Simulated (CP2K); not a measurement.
# GeS (germanium sulfide) at GFN1-xTB

Aim: the energy change on altering one bond length of GeS (germanium sulfide) at GFN1-xTB, from 2 runs. The job is set up through an ASE script.

The results are computed with CP2K 2026.2.

2 further runs of the same task are left out: 1 that didn't finish, 1 set aside as unsound or not needed.

## 1. The system as given

GeS has 2 atoms, charge 0, and is taken as a singlet. As SMILES, `[S+]#[Ge-]`. The bond length is the measured one.

Bond lengths: S1–Ge2 2.012 Å.

## 2. Energy and gradient at GFN1-xTB

molecule.xyz

```xyz
2

S      0.000000     0.000000     0.000000
Ge     0.000000     0.000000     2.012086
```

calc.py

```python
import numpy as np
from ase.io import read
from ase.calculators.cp2k import CP2K

atoms = read("molecule.xyz")
atoms.set_cell([10.0, 10.0, 12.0])
atoms.center()
template = """
&FORCE_EVAL
    METHOD QS
    &DFT
        &QS
            METHOD XTB
            EPS_DEFAULT 1.0E-10
            &XTB
                GFN_TYPE TBLITE
                &TBLITE
                    METHOD GFN1
                &END TBLITE
                CHECK_ATOMIC_CHARGES F
            &END XTB
        &END QS
        &POISSON
            PERIODIC NONE
            POISSON_SOLVER ANALYTIC
        &END POISSON
        &SCF
            SCF_GUESS ATOMIC
            EPS_SCF 1.0E-07
            MAX_SCF 150
            ADDED_MOS 8
            &DIAGONALIZATION
                ALGORITHM STANDARD
            &END DIAGONALIZATION
            &MIXING
                METHOD DIRECT_P_MIXING
                ALPHA 0.4
            &END MIXING
        &END SCF
        &PRINT
            &MOMENTS
                PERIODIC F
                REFERENCE COM
                MAX_MOMENT 1
            &END MOMENTS
            &MO ON
                ENERGIES T
                OCCUPATION_NUMBERS T
                NDIGITS 6
                &EACH
                    QS_SCF 0
                &END EACH
                ADD_LAST NUMERIC
            &END MO
            &HIRSHFELD OFF
            &END HIRSHFELD
        &END PRINT
    &END DFT
    &SUBSYS
    &END SUBSYS
&END FORCE_EVAL
"""
cp2k = CP2K(command="cp2k.psmp -s", label="qs", inp=template, basis_set=None, basis_set_file=None, potential_file=None, pseudo_potential=None, xc=None, cutoff=None, max_scf=None, charge=None, uks=False,
            force_eval_method=None, print_level="LOW", poisson_solver=None, stress_tensor=False)
atoms.calc = cp2k
print("E / eV:", round(atoms.get_potential_energy(), 6))
forces = atoms.get_forces()
print(np.array2string(forces, precision=5, suppress_small=True))
print("largest force / (eV/A): %.4f" % np.linalg.norm(forces, axis=1).max())
```

Command:

```bash
$ OMP_NUM_THREADS=1 python calc.py
```

Standard output:

```text
E / eV: -146.070502
[[-0.      -0.      -0.37616]
 [ 0.       0.       0.37616]]
largest force / (eV/A): 0.3762
```

qs.out:

```text
CP2K| version string:                                       CP2K version 2026.2
 CP2K| Input file name                                                    qs.inp

[... 79 lines left out ...]
  Step     Update method      Time    Convergence         Total energy    Change
[... 20 lines left out ...]
  Repulsive potential energy:                                   0.02506786813263
[... 2 lines left out ...]
  Non-self consistent dispersion energy:                       -0.00046408044056
[... 4 lines left out ...]
  Total energy:                                                -5.36799240002340
[... 3 lines left out ...]
 TB_DIPOLE| Ref. Point [Bohr]       9.44863066       9.44863066      12.07508368
[... 2 lines left out ...]
 TB_DIPOLE| Derivative [a.u.]       0.00000000       0.00000000       0.00000000
[... 39 lines left out ...]
 -------------------------------------------------------------------------------
```

Run time: 0.97 s. Hardware: 1 thread of Arm Neoverse V1, shared host.

## 3. The distorted shape

molecule.xyz

```xyz
2

S      0.000000     0.000000    -0.402414
Ge     0.000000     0.000000     2.012086
```

cp2k_ase.py

```python
import numpy as np
from ase.io import read
from ase.calculators.cp2k import CP2K

atoms = read("molecule.xyz")
atoms.set_cell([10.0, 10.0, 12.4])
atoms.center()
inp = """
&FORCE_EVAL
    METHOD QUICKSTEP
    &DFT
        ! Quickstep
        &QS
            METHOD XTB
            EPS_DEFAULT 1.0E-10
            &XTB
                GFN_TYPE TBLITE
                &TBLITE
                    METHOD GFN1
                &END TBLITE
                CHECK_ATOMIC_CHARGES F
            &END XTB
        &END QS
        &POISSON
            PERIODIC NONE
            POISSON_SOLVER ANALYTIC
        &END POISSON
        ! SCF settings
        &SCF
            SCF_GUESS ATOMIC
            EPS_SCF 1.0E-07
            MAX_SCF 150
            ADDED_MOS 8
            &DIAGONALIZATION
                ALGORITHM STANDARD
            &END DIAGONALIZATION
            &MIXING
                METHOD DIRECT_P_MIXING
                ALPHA 0.4
            &END MIXING
        &END SCF
        ! extra output
        &PRINT
            &MOMENTS
                PERIODIC F
                REFERENCE COM
                MAX_MOMENT 1
            &END MOMENTS
            &MO ON
                ENERGIES T
                OCCUPATION_NUMBERS T
                NDIGITS 6
                &EACH
                    QS_SCF 0
                &END EACH
                ADD_LAST NUMERIC
            &END MO
            &HIRSHFELD OFF
            &END HIRSHFELD
        &END PRINT
    &END DFT
    &SUBSYS
    &END SUBSYS
&END FORCE_EVAL
"""
cp2k = CP2K(command="cp2k.psmp -s", label="calc", inp=inp, basis_set=None, basis_set_file=None, potential_file=None, pseudo_potential=None, xc=None, cutoff=None, max_scf=None, charge=None, uks=False,
            force_eval_method=None, print_level="LOW", poisson_solver=None, stress_tensor=False)
atoms.calc = cp2k
print("E / eV:", round(atoms.get_potential_energy(), 6))
forces = atoms.get_forces()
print(np.array2string(forces, precision=5, suppress_small=True))
print("largest force / (eV/A): %.4f" % np.linalg.norm(forces, axis=1).max())
```

Command:

```bash
$ OMP_NUM_THREADS=1 python cp2k_ase.py
```

Standard output:

```text
E / eV: -144.694334
[[-0.      0.      5.1485]
 [ 0.     -0.     -5.1485]]
largest force / (eV/A): 5.1485
```

calc.out:

```text
CP2K| version string:                                       CP2K version 2026.2
 CP2K| Input file name                                                  calc.inp

[... 79 lines left out ...]
  Step     Update method      Time    Convergence         Total energy    Change
[... 24 lines left out ...]
  Repulsive potential energy:                                   0.00138182655120
[... 2 lines left out ...]
  Non-self consistent dispersion energy:                       -0.00046344389602
[... 4 lines left out ...]
  Total energy:                                                -5.31741916042008
[... 3 lines left out ...]
 TB_DIPOLE| Ref. Point [Bohr]       9.44863066       9.44863066      12.60037312
[... 2 lines left out ...]
 TB_DIPOLE| Derivative [a.u.]       0.00000000       0.00000000       0.00000000
[... 39 lines left out ...]
 -------------------------------------------------------------------------------
```

It took 0.93 s on 1 thread of Arm Neoverse V1, shared host.

## 4. Outcome

Level: GFN1-xTB.

| quantity | value |
| --- | --- |
| first shape: total energy | -5.36799 Eh |
| first shape: dipole moment (from atomic charges alone) | 2.44 D |
| first shape: HOMO energy | -10.09 eV |
| first shape: LUMO energy | -7.25 eV |
| first shape: HOMO–LUMO gap | 2.84 eV |
| distorted shape: total energy | -5.31742 Eh |
| distorted shape: dipole moment (from atomic charges alone) | 3.79 D |
| distorted shape: HOMO energy | -9.70 eV |
| distorted shape: LUMO energy | -7.75 eV |
| distorted shape: HOMO–LUMO gap | 1.95 eV |
| energy change with the S1–Ge2 bond stretched from 2.012 to 2.414 Å | 1.376 eV |

In words: With the S1–Ge2 bond stretched from 2.012 to 2.414 Å the energy rises by 1.38 eV (133 kJ/mol). The first shape isn't relaxed at this level, so the change isn't measured from a minimum. The dipole (first shape) comes from point charges on the atoms alone, without atomic dipoles, so it is partial. The dipole (distorted shape) comes from point charges on the atoms alone, without atomic dipoles, so it is partial.
